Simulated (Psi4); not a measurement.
# M06-2X/cc-pVTZ run of [GeH3]− (SMILES [H][Ge-]([H])[H])

What is the vertical ionisation energy of [GeH3]− at M06-2X/cc-pVTZ? 

The results are computed with Psi4 1.11.

2 further runs of the same task are left out: 2 set aside as unsound or not needed.

## 1. Starting point

[GeH3]− has 4 atoms, charge -1, and is taken as a singlet. As SMILES, `[H][Ge-]([H])[H]`. Geometry: a GFN2-xTB relaxation, a rough one for these elements and not checked as a minimum.

Bond lengths: Ge1–H2 1.752 Å, Ge1–H3 1.754 Å, Ge1–H4 1.756 Å. Angles: H2–Ge1–H3 89.1°, H2–Ge1–H4 89.3°, H3–Ge1–H4 89.6°.

## 2. A single-point energy at M06-2X/cc-pVTZ

The input, geh3.json:

```json
{
  "schema_name": "qcschema_input",
  "schema_version": 1,
  "molecule": {
    "schema_name": "qcschema_molecule",
    "schema_version": 2,
    "symbols": ["Ge", "H", "H", "H"],
    "geometry": [-0.01421074, 0.01096041, 1.45132856, 2.68709606, -0.05945078, -0.46190576, -1.28021386, 2.3611561, -0.51347638, -1.39267146, -2.31268463, -0.47592752],
    "molecular_charge": -1,
    "molecular_multiplicity": 1,
    "fix_symmetry": "c1",
    "fix_com": true,
    "fix_orientation": true
  },
  "driver": "energy",
  "model": {
    "method": "m06-2x",
    "basis": "cc-pVTZ"
  },
  "keywords": {
    "puream": true,
    "e_convergence": 1e-09,
    "d_convergence": 1e-08,
    "scf_type": "pk",
    "dft_radial_points": 99,
    "dft_spherical_points": 590
  }
}
```

Started as:

```console
psi4 --qcschema geh3.json -n 1 --memory 1600MB
```

stdout, cut to the lines that bear on the results:

```text
[...]
  Running in c1 symmetry.
[...]
  Nuclear repulsion =   29.605012028104341
[...]
  Multiplicity = 1
[...]
  Nalpha       = 18
  Nbeta        = 18
[...]
    Number of basis functions: 85
[...]
   @RKS iter   1: -2077.18103384365531   -2.36616e+00   2.63326e-02 ADIIS/DIIS
[...]
   @RKS iter  11: -2078.81788655485752   -2.27374e-12   4.32717e-09 DIIS
[...]
    Orbital Energies [Eh]
    ---------------------
    Doubly Occupied:
       1A   -400.769774     2A    -50.283447     3A    -44.807534
       4A    -44.807532     5A    -44.806838     6A     -6.249810
       7A     -4.411680     8A     -4.411679     9A     -4.408395
      10A     -1.149157    11A     -1.149153    12A     -1.146138
      13A     -1.146124    14A     -1.144603    15A     -0.331408
      16A     -0.120757    17A     -0.120242    18A     -0.049128
[...]
  @RKS Final Energy: -2078.81788655485752
   => Energetics <=
    Nuclear Repulsion Energy =             29.6050120281043405
    One-Electron Energy =               -2964.4288649325408187
    Two-Electron Energy =                 893.8567386543428483
    DFT Exchange-Correlation Energy =     -37.8507723047640994
    Empirical Dispersion Energy =           0.0000000000000000
    VV10 Nonlocal Energy =                  0.0000000000000000
    Total Energy =                      -2078.8178865548579779
[...]
 Multipole Moments:
 ------------------------------------------------------------------------------------
     Multipole            Electronic (a.u.)      Nuclear  (a.u.)        Total (a.u.)
 ------------------------------------------------------------------------------------
 L = 1.  Multiply by 2.5417464519 to convert [e a0] to [Debye]
 Dipole X            :          0.4493080           -0.4405329            0.0087751
 Dipole Y            :         -0.3430267            0.3397538           -0.0032729
 Dipole Z            :        -45.6386751           44.9912043           -0.6474708
 Magnitude           :                                                    0.6475385
[...]
```

The result, in JSON:

```text
{
 "driver": "energy",
 "model": {
  "method": "m06-2x",
  "basis": "cc-pVTZ"
 },
 "success": true,
 "return_result": -2078.8178865548575,
 "properties": {
  "calcinfo_nbasis": 85,
  "calcinfo_nmo": 85,
  "calcinfo_nalpha": 18,
  "calcinfo_nbeta": 18,
  "calcinfo_natom": 4,
  "nuclear_repulsion_energy": 29.60501202810434,
  "return_energy": -2078.8178865548575,
  "scf_one_electron_energy": -2964.428864932541,
  "scf_two_electron_energy": 893.8567386543428,
  "scf_xc_energy": -37.8507723047641,
  "scf_dipole_moment": [0.008775064636415197, -0.003272904865660786, -0.6474707926257892],
  "scf_total_energy": -2078.8178865548575,
  "scf_iterations": 11
 }
}
```

It took 59 s on 1 thread of Intel Xeon Platinum 8259CL at 2.50GHz (Skylake/Cascade Lake), shared host; peak memory 1.8 GiB.

## 3. Doublet neutral GeH3: energy and forces at UM06-2X/cc-pVTZ

The input, job.dat:

```
memory 1600 MB

molecule molecule1 {
  0 2
  Ge
  H 1 1.752087
  H 1 1.754016 2 89.09265
  H 1 1.756183 2 89.33642 3 89.64168
  symmetry c1
}

set globals {
  basis                cc-pVTZ
  reference            uks
  puream               true
  e_convergence        1e-09
  d_convergence        1e-08
  scf_type             pk
  dft_radial_points    99
  dft_spherical_points 590
  maxiter              200
}

E, wfn = gradient('m06-2x', return_wfn=True)
oeprop(wfn, 'DIPOLE', 'MAYER_INDICES', 'QUADRUPOLE')
print_variables()
```

Started as:

```console
psi4 -n 1 job.dat job.out
```

job.out, cut to the lines that bear on the results:

```text
[...]
  Running in c1 symmetry.
[...]
  Nuclear repulsion =   29.605008853154558
[...]
  Multiplicity = 2
[...]
  Nalpha       = 18
  Nbeta        = 17
[...]
    Number of basis functions: 85
[...]
   @UKS iter   1: -2077.46988176276363   -2.65501e+00   2.44460e-02 ADIIS/DIIS
[...]
   @UKS iter  13: -2078.73015408555557   -1.13687e-11   6.16827e-09 DIIS
[...]
   @S^2 Observed:                7.530607220E-01
[...]
  @UKS Final Energy: -2078.73015408555557
   => Energetics <=
    Nuclear Repulsion Energy =             29.6050088531545583
    One-Electron Energy =               -2955.0181468393921023
    Two-Electron Energy =                 884.4144932086006747
    DFT Exchange-Correlation Energy =     -37.7315093079186994
    Empirical Dispersion Energy =           0.0000000000000000
    VV10 Nonlocal Energy =                  0.0000000000000000
    Total Energy =                      -2078.7301540855555686
[...]
  -Total Gradient:
     Atom            X                  Y                   Z
    ------   -----------------  -----------------  -----------------
       1       -0.061514292588    -0.061709480195    -0.062865427254
       2        0.012259988317     0.012495090080     0.036831998878
       3        0.012048286131     0.036893209304     0.013127291587
       4        0.037156966700     0.012265053034     0.012854758759
[...]
 Multipole Moments:
 ------------------------------------------------------------------------------------
     Multipole            Electronic (a.u.)      Nuclear  (a.u.)        Total (a.u.)
 ------------------------------------------------------------------------------------
 L = 1.  Multiply by 2.5417464519 to convert [e a0] to [Debye]
 Dipole X            :         -2.1327732            1.7971493           -0.3356238
 Dipole Y            :         -2.1431449            1.8061015           -0.3370434
 Dipole Z            :         -2.1863035            1.8423547           -0.3439488
 Magnitude           :                                                    0.5869774
 L = 2.  Multiply by 1.3450342976 to convert [e a0^2] to [Debye ang]
 Quadrupole XX       :        -26.6345891           10.7895471          -15.8450419
 Quadrupole XY       :          0.5209850           -0.1545869            0.3663981
[...]
```

Run time: 2.1 min. Hardware: 1 thread of Intel Xeon Platinum 8259CL at 2.50GHz (Skylake/Cascade Lake), shared host; peak memory 1.8 GiB.

## 4. What came out

At M06-2X/cc-pVTZ:

| quantity | value |
| --- | --- |
| singlet [GeH3]−: total energy | -2078.81789 Eh |
| singlet [GeH3]−: HOMO energy | -1.34 eV |
| singlet [GeH3]−: LUMO energy | 6.51 eV |
| singlet [GeH3]−: HOMO–LUMO gap (to an unbound level, set by the basis) | 7.85 eV |
| doublet neutral GeH3: total energy | -2078.73015 Eh |
| doublet neutral GeH3: dipole moment | 1.49 D |
| doublet neutral GeH3: HOMO energy (highest over α and β) | -8.94 eV |
| doublet neutral GeH3: LUMO energy (lowest over α and β) | -4.00 eV |
| doublet neutral GeH3: ⟨S²⟩ | 0.753 |
| doublet neutral GeH3: largest force on an atom | 5.525 eV/Å |
| vertical detachment energy (to the doublet neutral) | 2.387 eV |

What this shows: The vertical ionisation energy comes to 2.39 eV (230 kJ/mol). The negative HOMO energy of the first species, 1.34 eV, lies 1.05 eV below that difference.
